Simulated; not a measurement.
# Ta2H: from a guess to a relaxed structure, part 2 of 2

The task: take a trial cell of Ta2H to zero force and stress.

DFT PBE, scalar-relativistic, plane waves, PAW. The steps go on from the part before.

## Step 4: Final relaxation

The end of the coarse run is made exact in the group found at a tolerance of 0.06 Å and reduced to its primitive cell.

File input.yaml:

```yaml
crystal:
  lattice:
    - [2.7599316373, 0.0, 0.0]
    - [0.0, 2.7599316373, 0.0]
    - [0.0, 0.0, 5.5389966327]
  atoms:
    - { symbol: Ta, position: [0.5, 0.5, 0.2496878239] }
    - { symbol: Ta, position: [0.5, 0.5, 0.7503121761] }
    - { symbol: H, position: [0.0, 0.0, 0.0] }
basis:
  ecutwfc: 420
kpoints:
  mp_grid: { grid: [16, 16, 8] }
hamiltonian:
  xc: pbe
scf:
  occupations: { method: gaussian, width: 0.1 }
output:
  forces: true
  stress: true
  eigenvalues: true
relax:
  adjacent_minimum: "off"
  f_tol: 0.01
  max_steps: 80
  cell: { stress_tol: 0.05 }
```

Command:

```
dft run input.yaml --threads 1 --pin off --max-ram 2048MiB --backend cpu --events-out ev --progress --plain --runs-dir out
```

What it wrote:

```text
Warning: RAYON_NUM_THREADS=1 ignored (pool sized by the plan → 1); use --threads N
Engine: dft, aarch64-unknown-linux-gnu
Pseudopotentials: kind: paw
Pseudopotential: Ta, paw, valence charge 13, recommended cutoff 420 eV (normal), Ta.paw
Pseudopotential: H, paw, valence charge 1, recommended cutoff 420 eV (normal), H.paw
Functional definition: PBE
  parameter kappa = 0.804
  parameter beta = 0.06672455060314922
  exchange = pbe_x(kappa = kappa, mu = beta*pi^2/3)
  correlation = pbe_c(beta = beta)
Crystal: 3 atoms, lattice volume = 42.192 Å³
Basis set: ecut = 420 eV, 855 PW (Γ), exchange–correlation on 40×40×80 points (8 copies of the dense FFT grid, shifted against one another)
Bands: 18, of which v1, the nominal top of the filled ones, is band 14 counted from 1 (13 counted from 0)
Symmetry: 16 space group operations
Space group: P4/mmm (ITA 123), of the structure as read, at distance tolerance 3.5e-5 Å
k-points: 225 of 2048
Non-local potential: Ta, projectors of the file, l = 0: 3, l = 1: 2, l = 2: 2, l = 3: 1
Non-local potential: H, projectors of the file, l = 0: 2, l = 1: 1
PAW form: soft (Blöchl's): semilocal exchange-correlation on the pseudo side does not see the compensation charge
PAW one-centre angular grid: Ta, 590 points (default); XC on 64 Gauss nodes
PAW one-centre angular grid: H, 110 points (default); XC on 64 Gauss nodes
Initial density: superposition of atomic densities (neutral atoms: chi_scale 0, normalization atom), corrected by the library's trained network
Initial wavefunctions: pseudopotential atomic-orbital guess
Functional: x = pbe(κ = 0.804, μ = 0.2195149727645171), c = pbe(β = 0.06672455060314922)
SCF iter   1: F=—  HF=-19878.290709 eV  |F-HF|=—  |Δ(HF+E_count)|=         —  Δρ=4.78e-3  dr2=1.87e-2  ethr=1.77e-3  ⟨swp⟩=5.1  Hψ=18670  notcnv=0
preconditioner: auto → none  [metal: Δε(μ)=0.006 eV  Ē_g=5.239 eV  σ=0.100 eV  W_gap=0.04  n_scr=8 (ndim 8)  ℏωp=19.0 eV  f_vac=0.000  D(μ)=1.76/eV (n_scr^D=16)  sad-step TF]
SCF iter   2: F=—  HF=-19878.288740 eV  |F-HF|=—  |Δ(HF+E_count)|=   1.97e-3  Δρ=2.95e-3  dr2=7.33e-3  ethr=6.94e-5  ⟨swp⟩=1.1  Hψ=5890  notcnv=0
SCF iter   3: F=—  HF=-19878.287381 eV  |F-HF|=—  |Δ(HF+E_count)|=   1.36e-3  Δρ=3.24e-4  dr2=8.08e-5  ethr=2.71e-5  ⟨swp⟩=2.0  Hψ=5121  notcnv=0
SCF iter   4: F=—  HF=-19878.287394 eV  |F-HF|=—  |Δ(HF+E_count)|=   1.28e-5  Δρ=1.97e-4  dr2=7.29e-5  ethr=2.99e-7  ⟨swp⟩=2.0  Hψ=6428  notcnv=0
SCF iter   5: F=—  HF=-19878.287381 eV  |F-HF|=—  |Δ(HF+E_count)|=   1.25e-5  Δρ=5.11e-5  dr2=2.07e-6  ethr=2.70e-7  ⟨swp⟩=2.0  Hψ=4936  notcnv=0
SCF iter   6: F=—  HF=-19878.287381 eV  |F-HF|=—  |Δ(HF+E_count)|=   1.32e-7  Δρ=1.25e-5  dr2=1.29e-7  ethr=7.68e-9  ⟨swp⟩=2.0  Hψ=5048  notcnv=0
SCF iter   7: F=-19878.287381 eV  HF=-19878.287381 eV  |F-HF|=1.71e-10  |Δ(HF+E_count)|=   1.77e-9  Δρ=2.18e-6  dr2=1.22e-9  ethr=3.70e-10  ⟨swp⟩=5.3  Hψ=13616  notcnv=0
the search or the solves at the SCF's close seem to have found levels that the self-consistency loop had missed (the run counts 1). By its estimate they hold under 1e-12 electrons; where the run keeps them, the occupations were computed again with them
SCF 1 converged in 7 iterations: F = -19878.287381 eV  dr2 = 1.22e-9
relax step   1: F+E_penalty+E_count = -19878.28738111 eV  Δ(F+E_penalty+E_count) = +0.000e0 eV  max|allowed force component| = 1.380e-1 eV/Å  Δτ_max = 0.0000 Å  P = -0.480 GPa  Ω = 42.192 Å³  (7 SCF iters, dr2 threshold 1.00e-7 eV, accepted)
Crystal: 3 atoms, lattice volume = 41.704 Å³
Basis set: ecut = 420 eV, 839 PW (Γ), exchange–correlation on 40×40×80 points (8 copies of the dense FFT grid, shifted against one another)
Initial density: handed on by an earlier stage of this run
Initial wavefunctions: those handed on with the density
iter 1 solved again at ethr=8.72e-5 eV; its pass at ethr=3.10e-3 eV (dr2=2.35e-2 eV) is discarded
SCF iter   1: F=—  HF=-19878.284195 eV  |F-HF|=—  |Δ(HF+E_count)|=         —  Δρ=4.76e-3  dr2=2.41e-2  ethr=8.72e-5  ⟨swp⟩=1.0  Hψ=23272  notcnv=0
preconditioner: auto → none  [metal: Δε(μ)=0.008 eV  Ē_g=5.300 eV  σ=0.100 eV  W_gap=0.04  n_scr=8 (ndim 8)  ℏωp=19.1 eV  f_vac=0.000  D(μ)=1.94/eV (n_scr^D=16)]
SCF iter   2: F=—  HF=-19878.285351 eV  |F-HF|=—  |Δ(HF+E_count)|=   1.16e-3  Δρ=3.53e-3  dr2=2.87e-2  ethr=8.72e-5  ⟨swp⟩=2.1  Hψ=6946  notcnv=0
SCF iter   3: F=—  HF=-19878.279558 eV  |F-HF|=—  |Δ(HF+E_count)|=   5.79e-3  Δρ=1.48e-3  dr2=3.46e-4  ethr=8.72e-5  ⟨swp⟩=2.0  Hψ=5932  notcnv=0
SCF iter   4: F=—  HF=-19878.279560 eV  |F-HF|=—  |Δ(HF+E_count)|=   1.41e-6  Δρ=3.04e-4  dr2=1.17e-5  ethr=1.28e-6  ⟨swp⟩=2.6  Hψ=6565  notcnv=0
SCF iter   5: F=—  HF=-19878.279571 eV  |F-HF|=—  |Δ(HF+E_count)|=   1.09e-5  Δρ=2.48e-5  dr2=1.90e-7  ethr=4.32e-8  ⟨swp⟩=2.4  Hψ=6261  notcnv=0
SCF iter   6: F=-19878.279570 eV  HF=-19878.279570 eV  |F-HF|=1.41e-9  |Δ(HF+E_count)|=   4.56e-8  Δρ=6.18e-6  dr2=5.67e-9  ethr=7.05e-10  ⟨swp⟩=3.8  Hψ=15233  notcnv=0
the search or the solves at the SCF's close seem to have found levels that the self-consistency loop had missed (the run counts 2). By its estimate they hold under 1e-12 electrons; where the run keeps them, the occupations were computed again with them
SCF 2 converged in 6 iterations: F = -19878.279570 eV  dr2 = 5.67e-9
relax step   2: F+E_penalty+E_count = -19878.27957047 eV  Δ(F+E_penalty+E_count) = +7.811e-3 eV  max|allowed force component| = 4.407e-1 eV/Å  Δτ_max = 0.0224 Å  P = +1.168 GPa  Ω = 41.704 Å³  energy of the carried Pulay correction = +2.498e-4 eV  (6 SCF iters, dr2 threshold 3.00e-7 eV, rejected (line search))
Crystal: 3 atoms, lattice volume = 42.048 Å³
Basis set: ecut = 420 eV, 847 PW (Γ), exchange–correlation on 40×40×80 points (8 copies of the dense FFT grid, shifted against one another)
iter 1 solved again at ethr=5.09e-5 eV; its pass at ethr=3.10e-3 eV (dr2=1.37e-2 eV) is discarded
SCF iter   1: F=—  HF=-19878.291690 eV  |F-HF|=—  |Δ(HF+E_count)|=         —  Δρ=3.51e-3  dr2=1.37e-2  ethr=5.09e-5  ⟨swp⟩=1.5  Hψ=22068  notcnv=0
preconditioner: auto → none  [metal: Δε(μ)=0.002 eV  Ē_g=5.278 eV  σ=0.100 eV  W_gap=0.01  n_scr=8 (ndim 8)  ℏωp=19.0 eV  f_vac=0.000  D(μ)=1.81/eV (n_scr^D=16)]
SCF iter   2: F=—  HF=-19878.292433 eV  |F-HF|=—  |Δ(HF+E_count)|=   7.43e-4  Δρ=2.63e-3  dr2=1.65e-2  ethr=5.06e-5  ⟨swp⟩=2.1  Hψ=6215  notcnv=0
SCF iter   3: F=—  HF=-19878.289115 eV  |F-HF|=—  |Δ(HF+E_count)|=   3.32e-3  Δρ=1.11e-3  dr2=1.80e-4  ethr=5.06e-5  ⟨swp⟩=2.0  Hψ=5181  notcnv=0
SCF iter   4: F=—  HF=-19878.289123 eV  |F-HF|=—  |Δ(HF+E_count)|=   7.88e-6  Δρ=1.94e-4  dr2=4.30e-6  ethr=6.68e-7  ⟨swp⟩=2.6  Hψ=7687  notcnv=0  defer=1
SCF iter   5: F=—  HF=-19878.289136 eV  |F-HF|=—  |Δ(HF+E_count)|=   1.30e-5  Δρ=2.01e-5  dr2=6.33e-8  ethr=1.59e-8  ⟨swp⟩=1.7  Hψ=4978  notcnv=0  defer=1
SCF iter   6: F=—  HF=-19878.289134 eV  |F-HF|=—  |Δ(HF+E_count)|=   1.15e-6  Δρ=3.10e-6  dr2=1.63e-9  ethr=2.35e-10  ⟨swp⟩=2.8  Hψ=6839  notcnv=0  defer=1
SCF iter   7: F=—  HF=-19878.289134 eV  |F-HF|=—  |Δ(HF+E_count)|=  1.42e-10  Δρ=5.82e-7  dr2=4.95e-11  ethr=6.02e-12  ⟨swp⟩=2.4  Hψ=6004  notcnv=0  defer=1
SCF iter   8: F=-19878.289134 eV  HF=-19878.289134 eV  |F-HF|=3.64e-12  |Δ(HF+E_count)|=  7.28e-12  Δρ=6.67e-8  dr2=6.78e-13  ethr=1.00e-12  ⟨swp⟩=6.0  Hψ=17342  notcnv=0
SCF 3 converged in 8 iterations: F = -19878.289134 eV  dr2 = 6.78e-13
relax step   3: F+E_penalty+E_count = -19878.28913442 eV  Δ(F+E_penalty+E_count) = -1.753e-3 eV  max|allowed force component| = 1.093e-2 eV/Å  Δτ_max = 0.0055 Å  P = -0.031 GPa  Ω = 42.048 Å³  energy of the carried Pulay correction = +7.336e-5 eV  (8 SCF iters, accepted)
Crystal: 3 atoms, lattice volume = 42.038 Å³
iter 1 solved again at ethr=3.87e-8 eV; its pass at ethr=3.10e-3 eV (dr2=1.04e-5 eV) is discarded
SCF iter   1: F=—  HF=-19878.289140 eV  |F-HF|=—  |Δ(HF+E_count)|=         —  Δρ=1.02e-4  dr2=1.10e-5  ethr=3.87e-8  ⟨swp⟩=2.5  Hψ=22602  notcnv=0
preconditioner: auto → none  [metal: Δε(μ)=0.019 eV  Ē_g=5.275 eV  σ=0.100 eV  W_gap=0.10  n_scr=8 (ndim 8)  ℏωp=19.0 eV  f_vac=0.000  D(μ)=1.82/eV (n_scr^D=16)]
SCF iter   2: F=—  HF=-19878.289150 eV  |F-HF|=—  |Δ(HF+E_count)|=   1.03e-5  Δρ=7.30e-5  dr2=1.25e-5  ethr=3.87e-8  ⟨swp⟩=2.1  Hψ=6105  notcnv=0
SCF iter   3: F=—  HF=-19878.289148 eV  |F-HF|=—  |Δ(HF+E_count)|=   2.49e-6  Δρ=2.58e-5  dr2=2.01e-7  ethr=3.87e-8  ⟨swp⟩=2.0  Hψ=5391  notcnv=0
iter 4 did not close the SCF: its close was put off for the readings that it lacked (scf_convergence_deferred on its scf_iter line)
SCF iter   4: F=-19878.289148 eV  HF=-19878.289148 eV  |F-HF|=1.96e-9  |Δ(HF+E_count)|=   1.59e-8  Δρ=6.99e-6  dr2=6.09e-9  ethr=7.43e-10  ⟨swp⟩=2.3  Hψ=5930  notcnv=0
iter 5 did not close the SCF: its close was put off for the readings that it lacked (scf_convergence_deferred on its scf_iter line)
SCF iter   5: F=-19878.289148 eV  HF=-19878.289148 eV  |F-HF|=1.09e-11  |Δ(HF+E_count)|=   2.45e-9  Δρ=5.84e-7  dr2=5.57e-11  ethr=2.26e-11  ⟨swp⟩=2.0  Hψ=5677  notcnv=0
SCF iter   6: F=-19878.289148 eV  HF=-19878.289148 eV  |F-HF|=3.64e-12  |Δ(HF+E_count)|=  1.46e-11  Δρ=7.05e-8  dr2=1.88e-12  ethr=1.00e-12  ⟨swp⟩=1.8  Hψ=10396  notcnv=0
SCF 4 converged in 6 iterations: F = -19878.289148 eV  dr2 = 1.88e-12
relax step   4: F+E_penalty+E_count = -19878.28914798 eV  Δ(F+E_penalty+E_count) = -1.356e-5 eV  max|allowed force component| = 6.035e-4 eV/Å  Δτ_max = 0.0005 Å  P = +0.000 GPa  Ω = 42.038 Å³  energy of the carried Pulay correction = +7.844e-5 eV  (6 SCF iters, dr2 threshold 2.43e-8 eV, accepted)
Initial wavefunctions: pseudopotential atomic-orbital guess (no wavefunctions were taken with the density)
iter 1 solved again at ethr=6.96e-8 eV; its pass at ethr=3.10e-3 eV (dr2=1.88e-5 eV) is discarded
SCF iter   1: F=—  HF=-19878.289058 eV  |F-HF|=—  |Δ(HF+E_count)|=         —  Δρ=1.03e-5  dr2=4.55e-9  ethr=6.96e-8  ⟨swp⟩=3.8  Hψ=29908  notcnv=0
eigensolver tolerance schedule: the retry pair's looser diagonalisation over-reported the residual by 4132.22 of it (diagonalisation noise at 0.10 of the residual, at the tolerance the schedule requests for it); recorded, not acted on — ethr = c·dr2/N_el stays at c = 1.0e-1
preconditioner: auto → none  [metal: Δε(μ)=0.018 eV  Ē_g=5.275 eV  σ=0.100 eV  W_gap=0.10  n_scr=8 (ndim 8)  ℏωp=19.0 eV  f_vac=0.000  D(μ)=1.82/eV (n_scr^D=16)]
SCF iter   2: F=—  HF=-19878.289068 eV  |F-HF|=—  |Δ(HF+E_count)|=   1.03e-5  Δρ=5.21e-6  dr2=1.19e-9  ethr=1.68e-11  ⟨swp⟩=2.7  Hψ=7635  notcnv=0
SCF iter   3: F=—  HF=-19878.289068 eV  |F-HF|=—  |Δ(HF+E_count)|=   4.89e-9  Δρ=9.55e-7  dr2=1.90e-9  ethr=4.41e-12  ⟨swp⟩=2.2  Hψ=6622  notcnv=0
iter 4 did not close the SCF: its close was put off for the readings that it lacked (scf_convergence_deferred on its scf_iter line)
SCF iter   4: F=-19878.289068 eV  HF=-19878.289068 eV  |F-HF|=3.64e-12  |Δ(HF+E_count)|=  3.60e-10  Δρ=2.69e-7  dr2=1.59e-11  ethr=4.41e-12  ⟨swp⟩=2.0  Hψ=5461  notcnv=0
iter 5 did not close the SCF: its close was put off for the readings that it lacked (scf_convergence_deferred on its scf_iter line)
SCF iter   5: F=-19878.289068 eV  HF=-19878.289068 eV  |F-HF|=3.64e-12  |Δ(HF+E_count)|=  3.64e-12  Δρ=1.29e-7  dr2=1.59e-12  ethr=1.00e-12  ⟨swp⟩=1.0  Hψ=4050  notcnv=0
iter 6 did not close the SCF: its close was put off for the readings that it lacked (scf_convergence_deferred on its scf_iter line)
SCF iter   6: F=-19878.289068 eV  HF=-19878.289068 eV  |F-HF|=3.64e-12  |Δ(HF+E_count)|=  7.28e-12  Δρ=2.31e-8  dr2=8.40e-14  ethr=1.00e-12  ⟨swp⟩=1.0  Hψ=4050  notcnv=0
iter 7 did not close the SCF: its close was put off for the readings that it lacked (scf_convergence_deferred on its scf_iter line)
SCF iter   7: F=-19878.289068 eV  HF=-19878.289068 eV  |F-HF|=2.18e-11  |Δ(HF+E_count)|=  7.28e-12  Δρ=2.09e-9  dr2=7.04e-16  ethr=1.00e-12  ⟨swp⟩=1.0  Hψ=4050  notcnv=0
SCF iter   8: F=-19878.289068 eV  HF=-19878.289068 eV  |F-HF|=0.00e0  |Δ(HF+E_count)|=  1.09e-11  Δρ=4.95e-10  dr2=7.64e-17  ethr=1.00e-12  ⟨swp⟩=2.7  Hψ=12235  notcnv=0
SCF 5 converged in 8 iterations: F = -19878.289068 eV  dr2 = 7.64e-17
relax step   5: F+E_penalty+E_count = -19878.28906819 eV  Δ(F+E_penalty+E_count) = +7.979e-5 eV  max|allowed force component| = 5.887e-4 eV/Å  Δτ_max = 0.0000 Å  P = -0.002 GPa  Ω = 42.038 Å³  stress off target by 3.95e-3 GPa  SCF on the basis re-selected at this cell (its energy is not comparable with the rows above)  (8 SCF iters)
basis re-selected at this cell: Δ(F+E_penalty+E_count) = +7.979e-5 eV, ΔP = -0.002 GPa vs the last step (what re-selecting the basis moved, of the pressure what is left beyond the Pulay correction that the steps carried, after the strain that the cell walked since its last selection, with what the two solves' SCF thresholds leave and, on support functions, any second-order correction that the steps lacked; it is no measure of the basis error at this ecutwfc). This SCF's stress stands 3.95e-3 GPa from its target on what of the cell is left free (relax.cell.stress_tol is 5.00e-2 GPa) and its largest allowed force component is 5.89e-4 eV/Å (relax.f_tol is 1.00e-2 eV/Å): within both
SCF converged after 8 iterations
Free energy (F): -19878.289068 eV
Harris-Foulkes:  -19878.289068 eV  (|F-HF|=0.00e0)
Internal energy: -19878.279970 eV  (E = F + TS)
E sigma→0 (E₀):  -19878.284519 eV
Entropy (-TS):   -0.009098 eV (-3.033 meV/atom)
Fermi energy:    16.626992 eV
--- Per-component energies (eV) ---
  E_band       = -266.458212
  E_kinetic    = 743.710040
  E_local      = -1311.402825  (includes V_loc(G=0)·N_el)
  E_nonlocal   = 33.057472
  E_hartree    = 456.469959
  E_xc         = -444.688889
  E_vxc        = -418.237539  (∫ρ·V_xc dr)
  E_paw        = -16793.941707  (= ΣΔE_a)
  E_vpaw       = -226.524817  (= ΣTr[D̂ρ^β])
  E_aug_tail   = -0.000460  (compensation charges beyond the density's cutoff)
  E_ewald      = -2561.483560
  E_smearing   = -0.009098  (= −TS)
  E_closure    = -0.000000  (closes the sum)
  Σ components = -19878.289068   (vs F -19878.289068, Δ=0.00e0)
--- Forces (eV/Å), atoms counted from 1 ---
  atom   1  Ta     0.00000000     0.00000000    -0.00058875
  atom   2  Ta     0.00000000    -0.00000000     0.00058875
  atom   3  H     -0.00000000    -0.00000000     0.00000000
  max |Σ_I F_I| component: 8.63e-32 eV/Å
--- Stress (GPa, compression-positive) ---
       -0.000644      -0.000000       0.000000
       -0.000000      -0.000644      -0.000000
        0.000000      -0.000000      -0.003949
  P = ⅓ Tr σ = -0.0017 GPa (-0.017 kbar)
--- Band table (eV; the first three rows and the last of 225) ---
  k-point 0: bands = ["-51.1634", "-51.0827", "-18.3083", "-17.1882", "-17.1882", "-17.1651", "-17.0850", "-17.0850", "6.9692", "12.0933", "13.5645", "13.5813", "13.7964", "14.5669", "18.3364", "18.3364", "22.1225", "22.1466"]
  k-point 1: bands = ["-51.1603", "-51.0858", "-18.2679", "-17.2121", "-17.1843", "-17.1843", "-17.0889", "-17.0889", "7.0484", "11.7366", "13.6141", "13.6856", "14.1354", "14.5239", "18.4367", "18.4367", "21.9113", "21.9113"]
  k-point 2: bands = ["-51.1516", "-51.0945", "-18.1516", "-17.3443", "-17.1732", "-17.1732", "-17.1002", "-17.1002", "7.2579", "11.1087", "13.7092", "13.9853", "14.4046", "14.7167", "18.7320", "18.7320", "21.3227", "21.3227"]
  k-point 224: bands = ["-50.9685", "-50.9666", "-18.0893", "-18.0893", "-18.0874", "-18.0874", "-17.5094", "-17.4956", "10.3635", "12.7578", "14.9912", "14.9912", "15.6730", "15.6730", "17.9806", "18.2351", "18.8556", "24.7655"]
--- Relaxed structure (4 steps of the walk, 3 accepted, 1 SCFs on fresh bases) ---
  F+E_penalty+E_count = -19878.28906819 eV   max|allowed force component| = 5.887e-4 eV/Å   (the final SCF, on the basis selected at the relaxed cell)
  cell:  # Å, volume = 42.0381 Å³
    - [2.7608097084730487, -2.595644124143872e-33, 3.817123711976283e-33]
    - [-2.595644124143872e-33, 2.7608097084730487, -6.107397939162053e-34]
    - [7.354281424014937e-33, -1.225713570669156e-33, 5.515307688343429]
  atoms:
    - { symbol: Ta, position: [0.5, 0.5, 0.25076389021944717] }
    - { symbol: Ta, position: [0.5, 0.5, 0.7492361097805529] }
    - { symbol: H, position: [3.6623625290580874e-34, 5.812310478064857e-36, 6.338349754050209e-37] }
```

Run time: 49 s. Hardware: 1 thread of Arm Neoverse V1, shared host; peak memory 0.38 GiB.

Relaxation path:

| step | energy from step 1 (eV/cell) | largest force component (eV/Å) | pressure (GPa) | volume (Å³) |
| --- | --- | --- | --- | --- |
| 1 | 0.0000 | 0.1380 | -0.48 | 42.19 |
| 2 | 0.0078 | 0.4407 | 1.17 | 41.70 |
| 3 | -0.0018 | 0.0109 | -0.03 | 42.05 |
| 4 | -0.0018 | 0.0006 | 0.00 | 42.04 |
| 5 | -0.0017 | 0.0006 | 0.00 | 42.04 |

Step 1 is the start. Step 5 repeats the geometry before it on a plane-wave basis chosen anew for that cell, so its energy need not be comparable with the rows above. Step 2 was tried and not accepted.

|  | before | after | change |
| --- | --- | --- | --- |
| a (Å) | 2.760 | 2.761 | 0.0 % |
| b (Å) | 2.760 | 2.761 | 0.0 % |
| c (Å) | 5.539 | 5.515 | -0.4 % |
| volume (Å³/atom) | 14.06 | 14.01 | -0.4 % |
| shortest distance (Å) | 2.392 | 2.392 | 0.0 % |
| space group (0.01 Å) | P4/mmm | P4/mmm | same |

The run keeps the 16 symmetry operations of the start, so it could not have lowered the symmetry.

## Step 5: Summary of results

What follows sums up all 2 parts. Changes of volume or cell count from the first structure of part 1.

| quantity | value |
| --- | --- |
| symmetry at the end (tolerance 0.05 Å) | space group P4/mmm (No. 123) |
| conventional cell | a = 2.761 Å, b = 2.761 Å, c = 5.515 Å, α = 90.00°, β = 90.00°, γ = 90.00° |
| volume | 14.01 Å³/atom |
| energy over the elements (uncorrected; H, N, O, F and Cl as molecules) | +0.70 eV/atom |
| gap on the mesh | none (metal) |

What this shows: The space group P4/mmm (No. 123) is kept, and the volume per atom grows by 8.6 % from the first guess. The formation energy is positive, so the separate elements lie lower. No finished test with a distortion of lower symmetry is shown, so the end may be a saddle point. Spin-orbit coupling is left out for Ta.
